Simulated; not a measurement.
# Si4B2F: one candidate of a structure search

Aim: relax a trial structure of Si4B2F and see where it ends.

Program: an electronic-structure code. Level of theory: DFT PBE, scalar-relativistic, plane waves, PAW. These are calculated values, not measurements.

### Step 1. The starting structure

Symmetry: Fd-3m, No. 227, cubic system. The conventional cell has a = 8.738 Å, b = 8.738 Å, c = 8.738 Å, α = 90.00°, β = 90.00°, γ = 90.00°. Si (site symmetry 3m) has 3 B at 2.06 Å and 1 F at 2.11 Å as nearest neighbours. B (site symmetry -3m) is surrounded by 6 Si at 2.06 Å. F (site symmetry -43m) has 4 Si at 2.11 Å as nearest neighbours.

Structure file:

```cif
data_structure
_symmetry_space_group_name_H-M 'P 1'
_symmetry_Int_Tables_number 1
_cell_length_a 6.1787
_cell_length_b 6.1787
_cell_length_c 6.1787
_cell_angle_alpha 60.000
_cell_angle_beta 60.000
_cell_angle_gamma 60.000
_cell_volume 166.79
loop_
_atom_site_label
_atom_site_type_symbol
_atom_site_fract_x
_atom_site_fract_y
_atom_site_fract_z
_atom_site_occupancy
Si1 Si 0.38960 0.38960 0.38960 1
Si2 Si 0.41880 0.86040 0.86040 1
Si3 Si 0.38960 0.38960 0.83120 1
Si4 Si 0.86040 0.41880 0.86040 1
Si5 Si 0.83120 0.38960 0.38960 1
Si6 Si 0.86040 0.86040 0.86040 1
Si7 Si 0.38960 0.83120 0.38960 1
Si8 Si 0.86040 0.86040 0.41880 1
B1 B 0.62500 0.62500 0.62500 1
B2 B 0.12500 0.62500 0.62500 1
B3 B 0.62500 0.62500 0.12500 1
B4 B 0.62500 0.12500 0.62500 1
F1 F 0.00000 0.00000 0.00000 1
F2 F 0.25000 0.25000 0.25000 1
```

Recipe of the guess: species swapped into a database cell of Cr2CdO4 (Fd-3m, No. 227), with B on the Cr sites, F on the Cd sites and Si on the O sites. Its size is a rough estimate.

### Step 2. Probe: one point on a coarse mesh

input.yaml

```yaml
crystal:
  lattice:
    - [0.0, 4.36899368, 4.36899368]
    - [4.36899368, 0.0, 4.36899368]
    - [4.36899368, 4.36899368, 0.0]
  atoms:
    - { symbol: Si, position: [0.38960001, 0.38960001, 0.38960001] }
    - { symbol: Si, position: [0.41880003, 0.86039999, 0.86039999] }
    - { symbol: Si, position: [0.38960001, 0.38960001, 0.83119997] }
    - { symbol: Si, position: [0.86039999, 0.41880003, 0.86039999] }
    - { symbol: Si, position: [0.83119997, 0.38960001, 0.38960001] }
    - { symbol: Si, position: [0.86039999, 0.86039999, 0.86039999] }
    - { symbol: Si, position: [0.38960001, 0.83119997, 0.38960001] }
    - { symbol: Si, position: [0.86039999, 0.86039999, 0.41880003] }
    - { symbol: B, position: [0.625, 0.625, 0.625] }
    - { symbol: B, position: [0.125, 0.625, 0.625] }
    - { symbol: B, position: [0.625, 0.625, 0.125] }
    - { symbol: B, position: [0.625, 0.125, 0.625] }
    - { symbol: F, position: [0.0, 0.0, 0.0] }
    - { symbol: F, position: [0.25, 0.25, 0.25] }
basis:
  ecutwfc: 420
kpoints:
  mp_grid: { grid: [4, 4, 4] }
hamiltonian:
  xc: pbe
scf:
  occupations: { method: gaussian, width: 0.1 }
  lower_state_search: "off"
output:
  forces: true
  stress: true
  eigenvalues: true
```

Run with:

```
dft run input.yaml --threads 1 --pin off --max-ram 2048MiB --backend cpu --events-out ev --progress --plain --runs-dir out
```

Output (excerpt; [...] marks lines left out):

```text
[...]
SCF converged after 6 iterations
Free energy (F): -7317.530484 eV
[...]
E sigma→0 (E₀):  -7317.517958 eV
Entropy (-TS):   -0.025052 eV (-1.789 meV/atom)
Fermi energy:    9.986235 eV
[...]
--- Forces (eV/Å), atoms counted from 1 ---
  atom   1  Si     0.45889990     0.45889990     0.45889990
  atom   2  Si    -0.45889990     0.45889990     0.45889990
  atom   3  Si    -0.45889990    -0.45889990     0.45889990
  atom   4  Si     0.45889990    -0.45889990     0.45889990
  atom   5  Si     0.45889990    -0.45889990    -0.45889990
  atom   6  Si    -0.45889990    -0.45889990    -0.45889990
  atom   7  Si    -0.45889990     0.45889990    -0.45889990
  atom   8  Si     0.45889990     0.45889990    -0.45889990
[...]
--- Stress (GPa, compression-positive) ---
       14.080881       0.000000       0.000000
        0.000000      14.080881      -0.000000
        0.000000       0.000000      14.080881
  P = ⅓ Tr σ = 14.0809 GPa (140.809 kbar)
--- Band table (eV; the first three rows and the last of 8) ---
[...]
```

Wall time 2.3 s (1 thread of Intel Xeon 6975P-C (Granite Rapids), shared host); peak memory 0.46 GiB.

The probe gives pressure 14.1 GPa, largest force 0.79 eV/Å, gap on this mesh none (metal). A guess like this is first relaxed loosely on the coarse mesh.

### Step 3. Coarse relaxation

input.yaml, as its differences from that of step 2:

```diff
@@ -33 +33,6 @@
   eigenvalues: true
+relax:
+  adjacent_minimum: "off"
+  f_tol: 0.04
+  max_steps: 70
+  cell: { stress_tol: 0.4 }
```

Run with:

```
dft run input.yaml --threads 1 --pin off --max-ram 2048MiB --backend cpu --events-out ev --progress --plain --runs-dir out
```

Output:

```text
Warning: RAYON_NUM_THREADS=1 ignored (pool sized by the plan → 1); use --threads N
Engine: dft, x86_64-unknown-linux-gnu
Pseudopotentials: kind: paw
Pseudopotential: Si, paw, valence charge 4, recommended cutoff 420 eV (normal), Si.paw
Pseudopotential: B, paw, valence charge 3, recommended cutoff 420 eV (normal), B.paw
Pseudopotential: F, paw, valence charge 7, recommended cutoff 420 eV (normal), F.paw
Functional definition: PBE
  parameter kappa = 0.804
  parameter beta = 0.06672455060314922
  exchange = pbe_x(kappa = kappa, mu = beta*pi^2/3)
  correlation = pbe_c(beta = beta)
Crystal: 14 atoms, lattice volume = 166.792 Å³
Basis set: ecut = 420 eV, 3287 PW (Γ), exchange–correlation on 90×90×90 points (8 copies of the dense FFT grid, shifted against one another)
Bands: 43, of which v1, the nominal top of the filled ones, is band 29 counted from 1 (28 counted from 0)
Symmetry: 48 space group operations
Space group: Fd-3m (ITA 227), of the structure as read, at distance tolerance 5.5e-5 Å
k-points: 8 of 64
Non-local potential: Si, projectors of the file, l = 0: 2, l = 1: 2, l = 2: 2
Non-local potential: B, projectors of the file, l = 0: 2, l = 1: 2, l = 2: 1
Non-local potential: F, projectors of the file, l = 0: 2, l = 1: 2, l = 2: 1
PAW form: soft (Blöchl's): semilocal exchange-correlation on the pseudo side does not see the compensation charge
PAW one-centre angular grid: Si, 110 points (default); XC on 64 Gauss nodes
PAW one-centre angular grid: B, 110 points (default); XC on 64 Gauss nodes
PAW one-centre angular grid: F, 110 points (default); XC on 64 Gauss nodes
Initial density: superposition of atomic densities (neutral atoms: chi_scale 0, normalization atom), corrected by the library's trained network
Initial wavefunctions: pseudopotential atomic-orbital guess
Functional: x = pbe(κ = 0.804, μ = 0.2195149727645171), c = pbe(β = 0.06672455060314922)
SCF iter   1: F=—  HF=-7317.541834 eV  |F-HF|=—  |Δ(HF+E_count)|=         —  Δρ=5.22e-3  dr2=6.57e-2  ethr=1.77e-3  ⟨swp⟩=7.8  Hψ=1717  notcnv=0  defer=6
preconditioner: auto → Resta (q_TF=auto, 2.288 Å⁻¹)  ε∞=5.8  [insulator: Δε(μ)=0.205 eV  Ē_g=9.616 eV  σ=0.100 eV  W_gap=0.57  n_scr=26 (ndim 8)  ℏωp=21.1 eV  f_vac=0.000  D(μ)=5.00/eV (n_scr^D=26)  ε∞_Penn≈5.8]
SCF iter   2: F=—  HF=-7317.531812 eV  |F-HF|=—  |Δ(HF+E_count)|=   1.00e-2  Δρ=2.81e-3  dr2=1.78e-2  ethr=1.13e-4  ⟨swp⟩=1.8  Hψ=583  notcnv=0  defer=9
SCF iter   3: F=—  HF=-7317.530259 eV  |F-HF|=—  |Δ(HF+E_count)|=   1.55e-3  Δρ=5.44e-4  dr2=3.90e-4  ethr=3.07e-5  ⟨swp⟩=2.1  Hψ=475  notcnv=0  defer=9
SCF iter   4: F=—  HF=-7317.530385 eV  |F-HF|=—  |Δ(HF+E_count)|=   1.26e-4  Δρ=1.83e-4  dr2=5.89e-5  ethr=6.73e-7  ⟨swp⟩=2.0  Hψ=459  notcnv=0  defer=9
SCF iter   5: F=—  HF=-7317.530484 eV  |F-HF|=—  |Δ(HF+E_count)|=   9.90e-5  Δρ=2.39e-5  dr2=2.39e-6  ethr=1.01e-7  ⟨swp⟩=2.5  Hψ=492  notcnv=0  defer=9
SCF iter   6: F=-7317.530484 eV  HF=-7317.530484 eV  |F-HF|=1.42e-8  |Δ(HF+E_count)|=   1.15e-7  Δρ=6.16e-6  dr2=8.25e-8  ethr=1.72e-10  ⟨swp⟩=10.5  Hψ=1875  notcnv=0
SCF 1 converged in 6 iterations: F = -7317.530484 eV  dr2 = 8.25e-8
relax step   1: F+E_penalty+E_count = -7317.53048392 eV  Δ(F+E_penalty+E_count) = +0.000e0 eV  max|allowed force component| = 4.589e-1 eV/Å  Δτ_max = 0.0000 Å  P = +14.081 GPa  Ω = 166.792 Å³  (6 SCF iters, dr2 threshold 1.00e-7 eV, accepted)
Crystal: 14 atoms, lattice volume = 178.896 Å³
Basis set: ecut = 420 eV, 3479 PW (Γ), exchange–correlation on 90×90×90 points (8 copies of the dense FFT grid, shifted against one another)
Initial density: handed on by an earlier stage of this run
Initial wavefunctions: those handed on with the density
SCF iter   1: F=—  HF=-7319.001687 eV  |F-HF|=—  |Δ(HF+E_count)|=         —  Δρ=1.97e-2  dr2=1.85e0  ethr=3.10e-3  ⟨swp⟩=7.5  Hψ=1305  notcnv=0  defer=2
preconditioner: auto → Kerker (q_TF=auto, 2.261 Å⁻¹)  [metal: Δε(μ)=0.067 eV  Ē_g=9.245 eV  σ=0.100 eV  W_gap=0.34  n_scr=26 (ndim 8)  ℏωp=20.4 eV  f_vac=0.000  D(μ)=10.45/eV (n_scr^D=112)]
SCF iter   2: F=—  HF=-7318.666923 eV  |F-HF|=—  |Δ(HF+E_count)|=   3.35e-1  Δρ=1.05e-2  dr2=4.05e-1  ethr=3.10e-3  ⟨swp⟩=2.0  Hψ=454  notcnv=0  defer=34
SCF iter   3: F=—  HF=-7318.563359 eV  |F-HF|=—  |Δ(HF+E_count)|=   1.04e-1  Δρ=4.00e-3  dr2=1.04e-1  ethr=6.98e-4  ⟨swp⟩=3.0  Hψ=563  notcnv=0  defer=45
SCF iter   4: F=—  HF=-7318.532434 eV  |F-HF|=—  |Δ(HF+E_count)|=   3.09e-2  Δρ=1.43e-3  dr2=4.33e-3  ethr=1.80e-4  ⟨swp⟩=2.1  Hψ=410  notcnv=0  defer=45
SCF iter   5: F=—  HF=-7318.532565 eV  |F-HF|=—  |Δ(HF+E_count)|=   1.31e-4  Δρ=3.54e-4  dr2=1.97e-4  ethr=7.46e-6  ⟨swp⟩=2.4  Hψ=614  notcnv=0  defer=48
SCF iter   6: F=—  HF=-7318.532725 eV  |F-HF|=—  |Δ(HF+E_count)|=   1.60e-4  Δρ=9.50e-5  dr2=1.51e-5  ethr=3.40e-7  ⟨swp⟩=2.0  Hψ=470  notcnv=0  defer=48
SCF iter   7: F=-7318.532732 eV  HF=-7318.532732 eV  |F-HF|=4.52e-7  |Δ(HF+E_count)|=   6.82e-6  Δρ=2.06e-5  dr2=1.08e-6  ethr=2.41e-9  ⟨swp⟩=10.6  Hψ=1987  notcnv=0
SCF 2 converged in 7 iterations: F = -7318.532732 eV  dr2 = 1.08e-6
relax step   2: F+E_penalty+E_count = -7318.53273238 eV  Δ(F+E_penalty+E_count) = -1.002e0 eV  max|allowed force component| = 3.075e-1 eV/Å  Δτ_max = 0.0437 Å  P = +7.688 GPa  Ω = 178.896 Å³  energy of the carried Pulay correction = -1.504e-2 eV  (7 SCF iters, dr2 threshold 1.40e-6 eV, accepted)
Crystal: 14 atoms, lattice volume = 197.385 Å³
Basis set: ecut = 420 eV, 3839 PW (Γ), exchange–correlation on 90×90×90 points (8 copies of the dense FFT grid, shifted against one another)
SCF iter   1: F=—  HF=-7320.081746 eV  |F-HF|=—  |Δ(HF+E_count)|=         —  Δρ=2.62e-2  dr2=3.67e0  ethr=3.10e-3  ⟨swp⟩=7.4  Hψ=1323  notcnv=0  defer=3
preconditioner: auto → Resta (q_TF=auto, 2.225 Å⁻¹)  ε∞=5.9  [insulator: Δε(μ)=0.226 eV  Ē_g=8.791 eV  σ=0.100 eV  W_gap=0.75  n_scr=26 (ndim 8)  ℏωp=19.4 eV  f_vac=0.000  D(μ)=1.81/eV (n_scr^D=8)  ε∞_Penn≈5.9]
SCF iter   2: F=—  HF=-7319.289165 eV  |F-HF|=—  |Δ(HF+E_count)|=   7.93e-1  Δρ=1.64e-2  dr2=4.29e-1  ethr=3.10e-3  ⟨swp⟩=2.2  Hψ=615  notcnv=0  defer=49
preconditioner: auto → Kerker (q_TF=auto, 2.225 Å⁻¹)  [metal: Δε(μ)=0.028 eV  Ē_g=8.627 eV  σ=0.100 eV  W_gap=0.15  n_scr=26 (ndim 8)  ℏωp=19.4 eV  f_vac=0.000  D(μ)=3.86/eV (n_scr^D=14)]
SCF iter   3: F=—  HF=-7319.182798 eV  |F-HF|=—  |Δ(HF+E_count)|=   1.06e-1  Δρ=5.68e-3  dr2=1.48e-1  ethr=7.40e-4  ⟨swp⟩=2.4  Hψ=608  notcnv=0  defer=48
SCF iter   4: F=—  HF=-7319.134842 eV  |F-HF|=—  |Δ(HF+E_count)|=   4.80e-2  Δρ=1.82e-3  dr2=7.73e-3  ethr=2.55e-4  ⟨swp⟩=2.4  Hψ=451  notcnv=0  defer=48
SCF iter   5: F=—  HF=-7319.135770 eV  |F-HF|=—  |Δ(HF+E_count)|=   9.28e-4  Δρ=5.22e-4  dr2=5.65e-4  ethr=1.33e-5  ⟨swp⟩=2.8  Hψ=585  notcnv=0  defer=48
SCF iter   6: F=—  HF=-7319.136176 eV  |F-HF|=—  |Δ(HF+E_count)|=   4.06e-4  Δρ=1.65e-4  dr2=5.55e-5  ethr=9.74e-7  ⟨swp⟩=2.0  Hψ=464  notcnv=0  defer=48
SCF iter   7: F=—  HF=-7319.136216 eV  |F-HF|=—  |Δ(HF+E_count)|=   4.01e-5  Δρ=3.03e-5  dr2=3.47e-6  ethr=9.56e-8  ⟨swp⟩=2.0  Hψ=487  notcnv=0  defer=48
SCF iter   8: F=-7319.136219 eV  HF=-7319.136220 eV  |F-HF|=5.52e-8  |Δ(HF+E_count)|=   3.78e-6  Δρ=8.50e-6  dr2=1.61e-7  ethr=2.41e-9  ⟨swp⟩=12.8  Hψ=1917  notcnv=0
SCF 3 converged in 8 iterations: F = -7319.136219 eV  dr2 = 1.61e-7
relax step   3: F+E_penalty+E_count = -7319.13621950 eV  Δ(F+E_penalty+E_count) = -6.035e-1 eV  max|allowed force component| = 3.765e-3 eV/Å  Δτ_max = 0.0717 Å  P = +0.554 GPa  Ω = 197.385 Å³  energy of the carried Pulay correction = -3.609e-2 eV  (8 SCF iters, dr2 threshold 1.40e-6 eV, accepted)
[... 11 lines left out ...]
relax step   4: F+E_penalty+E_count = -7319.13732374 eV  Δ(F+E_penalty+E_count) = -1.104e-3 eV  max|allowed force component| = 4.725e-3 eV/Å  Δτ_max = 0.0037 Å  P = +0.069 GPa  Ω = 198.696 Å³  energy of the carried Pulay correction = -3.751e-2 eV  (6 SCF iters, dr2 threshold 7.68e-7 eV, accepted)
[... 10 lines left out ...]
relax step   5: F+E_penalty+E_count = -7319.24917326 eV  Δ(F+E_penalty+E_count) = -1.118e-1 eV  max|allowed force component| = 1.496e-3 eV/Å  Δτ_max = 0.0000 Å  P = +0.910 GPa  Ω = 198.696 Å³  stress off target by 9.10e-1 GPa  SCF on the basis re-selected at this cell (its energy is not comparable with the rows above)  (6 SCF iters)
[... 11 lines left out ...]
relax step   6: F+E_penalty+E_count = -7319.25349373 eV  Δ(F+E_penalty+E_count) = -4.320e-3 eV  max|allowed force component| = 3.422e-3 eV/Å  Δτ_max = 0.0050 Å  P = +0.122 GPa  Ω = 200.948 Å³  energy of the carried Pulay correction = -2.702e-3 eV  (6 SCF iters, dr2 threshold 1.40e-6 eV, accepted)
iter 1 solved again at ethr=2.28e-7 eV; its pass at ethr=3.10e-3 eV (dr2=1.32e-4 eV) is discarded
SCF iter   1: F=—  HF=-7319.256191 eV  |F-HF|=—  |Δ(HF+E_count)|=         —  Δρ=5.72e-5  dr2=1.33e-6  ethr=2.28e-7  ⟨swp⟩=3.1  Hψ=2653  notcnv=0
preconditioner: auto → Kerker (q_TF=auto, 2.218 Å⁻¹)  [metal: Δε(μ)=0.022 eV  Ē_g=8.551 eV  σ=0.100 eV  W_gap=0.12  n_scr=26 (ndim 8)  ℏωp=19.2 eV  f_vac=0.000  D(μ)=3.91/eV (n_scr^D=14)]
SCF iter   2: F=—  HF=-7319.256230 eV  |F-HF|=—  |Δ(HF+E_count)|=   3.97e-5  Δρ=2.69e-5  dr2=4.80e-7  ethr=2.29e-9  ⟨swp⟩=2.0  Hψ=554  notcnv=0
SCF iter   3: F=—  HF=-7319.256232 eV  |F-HF|=—  |Δ(HF+E_count)|=   1.24e-6  Δρ=5.92e-6  dr2=9.01e-8  ethr=8.27e-10  ⟨swp⟩=2.0  Hψ=479  notcnv=0
SCF iter   4: F=—  HF=-7319.256232 eV  |F-HF|=—  |Δ(HF+E_count)|=   1.38e-7  Δρ=2.07e-6  dr2=1.61e-8  ethr=1.55e-10  ⟨swp⟩=2.0  Hψ=495  notcnv=0
iter 5 did not close the SCF: its close was put off for the readings that it lacked (scf_convergence_deferred on its scf_iter line)
SCF iter   5: F=-7319.256232 eV  HF=-7319.256232 eV  |F-HF|=6.41e-10  |Δ(HF+E_count)|=   2.10e-8  Δρ=3.39e-7  dr2=8.69e-10  ethr=2.77e-11  ⟨swp⟩=2.0  Hψ=537  notcnv=0
SCF iter   6: F=-7319.256232 eV  HF=-7319.256232 eV  |F-HF|=1.18e-11  |Δ(HF+E_count)|=  1.87e-10  Δρ=1.04e-7  dr2=2.82e-11  ethr=1.50e-12  ⟨swp⟩=3.0  Hψ=1167  notcnv=0
SCF 7 converged in 6 iterations: F = -7319.256232 eV  dr2 = 2.82e-11
relax step   7: F+E_penalty+E_count = -7319.25623167 eV  Δ(F+E_penalty+E_count) = -2.738e-3 eV  max|allowed force component| = 3.315e-3 eV/Å  Δτ_max = 0.0000 Å  P = +0.126 GPa  Ω = 200.948 Å³  stress off target by 1.26e-1 GPa  SCF on the basis re-selected at this cell (its energy is not comparable with the rows above)  (6 SCF iters)
basis re-selected at this cell: Δ(F+E_penalty+E_count) = -2.738e-3 eV, ΔP = +0.005 GPa vs the last step (what re-selecting the basis moved, of the pressure what is left beyond the Pulay correction that the steps carried, after the strain that the cell walked since its last selection, with what the two solves' SCF thresholds leave and, on support functions, any second-order correction that the steps lacked; it is no measure of the basis error at this ecutwfc). This SCF's stress stands 1.26e-1 GPa from its target on what of the cell is left free (relax.cell.stress_tol is 4.00e-1 GPa) and its largest allowed force component is 3.31e-3 eV/Å (relax.f_tol is 4.00e-2 eV/Å): within both
SCF converged after 6 iterations
Free energy (F): -7319.256232 eV
Harris-Foulkes:  -7319.256232 eV  (|F-HF|=1.18e-11)
Internal energy: -7319.236701 eV  (E = F + TS)
E sigma→0 (E₀):  -7319.246466 eV
Entropy (-TS):   -0.019530 eV (-1.395 meV/atom)
Fermi energy:    7.283646 eV
--- Per-component energies (eV) ---
  E_band       = 18.620029
  E_kinetic    = 920.670817
  E_local      = -1713.380861  (includes V_loc(G=0)·N_el)
  E_nonlocal   = 399.433646
  E_hartree    = 648.618081
  E_xc         = -728.961169
  E_vxc        = -729.551305  (∫ρ·V_xc dr)
  E_paw        = -4810.773109  (= ΣΔE_a)
  E_vpaw       = -155.792360  (= ΣTr[D̂ρ^β])
  E_aug_tail   = 0.004098  (compensation charges beyond the density's cutoff)
  E_ewald      = -2034.848205
  E_smearing   = -0.019530  (= −TS)
  E_closure    = 0.000000  (closes the sum)
  Σ components = -7319.256232   (vs F -7319.256232, Δ=0.00e0)
--- Forces (eV/Å), atoms counted from 1 ---
  atom   1  Si    -0.00331452    -0.00331452    -0.00331452
  atom   2  Si     0.00331452    -0.00331452    -0.00331452
  atom   3  Si     0.00331452     0.00331452    -0.00331452
  atom   4  Si    -0.00331452     0.00331452    -0.00331452
  atom   5  Si    -0.00331452     0.00331452     0.00331452
  atom   6  Si     0.00331452     0.00331452     0.00331452
  atom   7  Si     0.00331452    -0.00331452     0.00331452
  atom   8  Si    -0.00331452    -0.00331452     0.00331452
  atom   9  B     -0.00000000     0.00000000    -0.00000000
  atom  10  B      0.00000000     0.00000000    -0.00000000
  atom  11  B     -0.00000000     0.00000000     0.00000000
  atom  12  B      0.00000000    -0.00000000     0.00000000
  atom  13  F      0.00000000    -0.00000000    -0.00000000
  atom  14  F     -0.00000000    -0.00000000     0.00000000
  max |Σ_I F_I| component: 2.10e-17 eV/Å
--- Stress (GPa, compression-positive) ---
        0.126288      -0.000000      -0.000000
       -0.000000       0.126288      -0.000000
       -0.000000      -0.000000       0.126288
  P = ⅓ Tr σ = 0.1263 GPa (1.263 kbar)
--- Band table (eV; the first three rows and the last of 8) ---
  k-point 0: bands = ["-16.4098", "-16.3844", "-6.8274", "-4.1869", "-2.4891", "-2.4891", "-2.4891", "-1.5471", "-1.5471", "-1.5471", "0.8034", "0.8034", "0.8034", "1.2690", "1.2690", "1.8374", "1.8374", "1.8374", "3.2575", "4.8960", "4.8960", "4.8960", "4.9109", "4.9109", "4.9109", "5.2111", "5.2111", "5.2111", "6.6095", "8.7550", "8.7550", "9.2885", "9.2885", "9.2885", "9.6927", "10.3836", "10.3836", "10.3836", "11.3393", "11.3393", "11.3393", "11.4454", "11.4454"]
  k-point 1: bands = ["-16.4068", "-16.3868", "-6.6692", "-4.7784", "-2.6940", "-2.6940", "-2.4520", "-1.2337", "-1.2337", "-0.6822", "0.5665", "0.5665", "1.1373", "1.3063", "1.7680", "1.7680", "1.9173", "1.9173", "3.3928", "3.7263", "3.7263", "4.1282", "4.6152", "4.9059", "4.9059", "5.2568", "5.7482", "5.7482", "7.1035", "8.7618", "8.7618", "9.3457", "9.6270", "9.6270", "9.7409", "10.1886", "10.1886", "10.6743", "10.7953", "10.9009", "10.9009", "11.4215", "11.5162"]
  k-point 2: bands = ["-16.4029", "-16.3903", "-6.4259", "-5.3245", "-2.8305", "-2.8305", "-2.4236", "-1.0552", "-1.0552", "0.2858", "0.8559", "0.8559", "1.4102", "1.4424", "1.5006", "1.5006", "1.9885", "2.5065", "2.5065", "2.7565", "2.7565", "3.5901", "4.8664", "4.8664", "5.3048", "6.0421", "6.1496", "6.4014", "6.4014", "7.8281", "7.8281", "9.1949", "9.4503", "9.4503", "9.5967", "10.1923", "10.1923", "10.3624", "11.3999", "11.3999", "11.4600", "11.9603", "11.9603"]
  k-point 7: bands = ["-16.3965", "-16.3965", "-5.9371", "-5.9371", "-3.2061", "-3.2061", "-1.3282", "-1.3282", "0.0284", "0.0284", "0.7415", "0.7415", "1.2722", "1.2722", "1.3609", "1.3609", "2.3309", "2.3309", "2.6731", "2.6731", "3.7302", "3.7302", "3.7590", "3.7590", "5.5467", "5.5467", "6.6303", "6.6303", "7.2842", "7.2842", "8.1552", "8.1552", "9.2024", "9.2024", "9.7767", "9.7767", "10.7654", "10.7654", "10.8541", "10.8541", "11.7145", "11.7145", "12.6441"]
--- Relaxed structure (5 steps of the walk, 5 accepted, 2 SCFs on fresh bases) ---
  F+E_penalty+E_count = -7319.25623167 eV   max|allowed force component| = 3.315e-3 eV/Å   (the final SCF, on the basis selected at the relaxed cell)
  cell:  # Å, volume = 200.9477 Å³
    - [2.2148945305493017e-33, 4.64890853416021, 4.64890853416021]
    - [4.64890853416021, -3.3517994153891295e-33, 4.64890853416021]
    - [4.64890853416021, 4.64890853416021, -2.5476860164477963e-34]
  atoms:
    - { symbol: Si, position: [0.39779554355442703, 0.39779554355442703, 0.39779554355442703] }
    - { symbol: Si, position: [0.443386630663281, 0.8522044564455731, 0.852204456445573] }
    - { symbol: Si, position: [0.39779554355442703, 0.39779554355442703, 0.8066133693367191] }
    - { symbol: Si, position: [0.8522044564455731, 0.443386630663281, 0.852204456445573] }
    - { symbol: Si, position: [0.8066133693367191, 0.39779554355442703, 0.3977955435544269] }
    - { symbol: Si, position: [0.8522044564455731, 0.8522044564455731, 0.8522044564455731] }
    - { symbol: Si, position: [0.39779554355442703, 0.8066133693367191, 0.3977955435544269] }
    - { symbol: Si, position: [0.8522044564455731, 0.8522044564455731, 0.443386630663281] }
    - { symbol: B, position: [0.625, 0.625, 0.625] }
    - { symbol: B, position: [0.125, 0.625, 0.625] }
    - { symbol: B, position: [0.625, 0.625, 0.125] }
    - { symbol: B, position: [0.625, 0.125, 0.625] }
    - { symbol: F, position: [2.481583293307816e-20, -8.153773678011174e-20, 9.571821274186889e-20] }
    - { symbol: F, position: [0.25, 0.25, 0.25] }
```

Run time: 20 s. Hardware: 1 thread of Intel Xeon 6975P-C (Granite Rapids), shared host; peak memory 0.48 GiB.

The steps of the relaxation:

| step | E - E(step 1) (eV/cell) | largest force component (eV/Å) | pressure (GPa) | volume (Å³) |
| --- | --- | --- | --- | --- |
| 1 | 0.0000 | 0.4589 | 14.08 | 166.79 |
| 2 | -1.0022 | 0.3075 | 7.69 | 178.90 |
| 3 | -1.6057 | 0.0038 | 0.55 | 197.39 |
| 4 | -1.6068 | 0.0047 | 0.07 | 198.70 |
| 5 | -1.7187 | 0.0015 | 0.91 | 198.70 |
| 6 | -1.7230 | 0.0034 | 0.12 | 200.95 |
| 7 | -1.7257 | 0.0033 | 0.13 | 200.95 |

Step 1 is the start. Steps 5, 7 each repeat the geometry before them on a plane-wave basis chosen anew, so the energy can jump there without any move.

|  | before | after | change |
| --- | --- | --- | --- |
| a (Å) | 6.179 | 6.575 | +6.4 % |
| b (Å) | 6.179 | 6.575 | +6.4 % |
| c (Å) | 6.179 | 6.575 | +6.4 % |
| volume (Å³/atom) | 11.91 | 14.35 | +20.5 % |
| shortest distance (Å) | 2.065 | 2.134 | +3.3 % |
| space group (0.01 Å) | Fd-3m | Fd-3m | same |

The run keeps the 48 symmetry operations of the start, so it could not have lowered the symmetry.

(Continued in part 2 of 2.)
